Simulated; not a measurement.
# HfNi: the cost of one run

Method: DFT PBE, scalar-relativistic, plane waves, PAW.

2 further runs of the same task are left out: 2 set aside as unsound or not needed. Runs told in other sessions of the task aren't counted.

## 1. The structure to begin with

The structure is orthorhombic, space group Pmmn (No. 59). Conventional cell: a = 3.055 Å, b = 3.258 Å, c = 4.709 Å, α = 90.00°, β = 90.00°, γ = 90.00°. Si (site symmetry mm2) is surrounded by 6 Ni at 2.35 to 2.40 Å and 4 Si at 2.68 Å. Ni (site symmetry mm2) has 6 Si at 2.35 to 2.40 Å and 4 Ni at 2.68 Å in its first shell of neighbours.

As a file:

```
CELL_PARAMETERS angstrom
3.05528 0.00000 0.00000
0.00000 3.25831 0.00000
0.00000 0.00000 4.70939
ATOMIC_POSITIONS crystal
Si 0.50000 0.50000 0.84318
Si 0.00000 0.00000 0.15682
Ni 0.50000 0.50000 0.34231
Ni 0.00000 0.00000 0.65769
```

It is the result of an earlier relaxation at this level (volume 11.72 Å³/atom; gap on the mesh: none (metal)).

## 2. Si → Hf: the starting cell

HfNi starts from the relaxed positions of SiNi, with all lengths scaled by 1.176, a guess from tabulated radii. Atoms that may carry a moment start with parallel spins.

## 3. Quick check of gap, pressure and forces (HfNi)

Input file input.yaml:

```yaml
crystal:
  lattice:
    - [3.5928242679, 0.0, 0.0]
    - [0.0, 3.8315763852, 0.0]
    - [0.0, 0.0, 5.5379509924]
  atoms:
    - { symbol: Hf, position: [0.5, 0.5, 0.8431827248] }
    - { symbol: Hf, position: [0.0, 0.0, 0.1568172752] }
    - { symbol: Ni, position: [0.5, 0.5, 0.342305983], spin: 2.0 }
    - { symbol: Ni, position: [0.0, 0.0, 0.657694017], spin: 2.0 }
basis:
  ecutwfc: 420
kpoints:
  mp_grid: { grid: [6, 6, 4] }
hamiltonian:
  xc: pbe
scf:
  occupations: { method: gaussian, width: 0.1 }
  lower_state_search: "off"
output:
  forces: true
  stress: true
  eigenvalues: true
  populations: true
magnetization:
  spin_polarized: true
```

On the command line:

```sh
$ dft run input.yaml --threads 1 --pin off --max-ram 2560MiB --backend cpu --events-out ev --progress --plain --runs-dir out
```

**Question.** How long does this run take on 1 thread of Arm Neoverse V2, shared host, and how much memory does it need?

About 48 s, with a peak of 0.55 GiB.
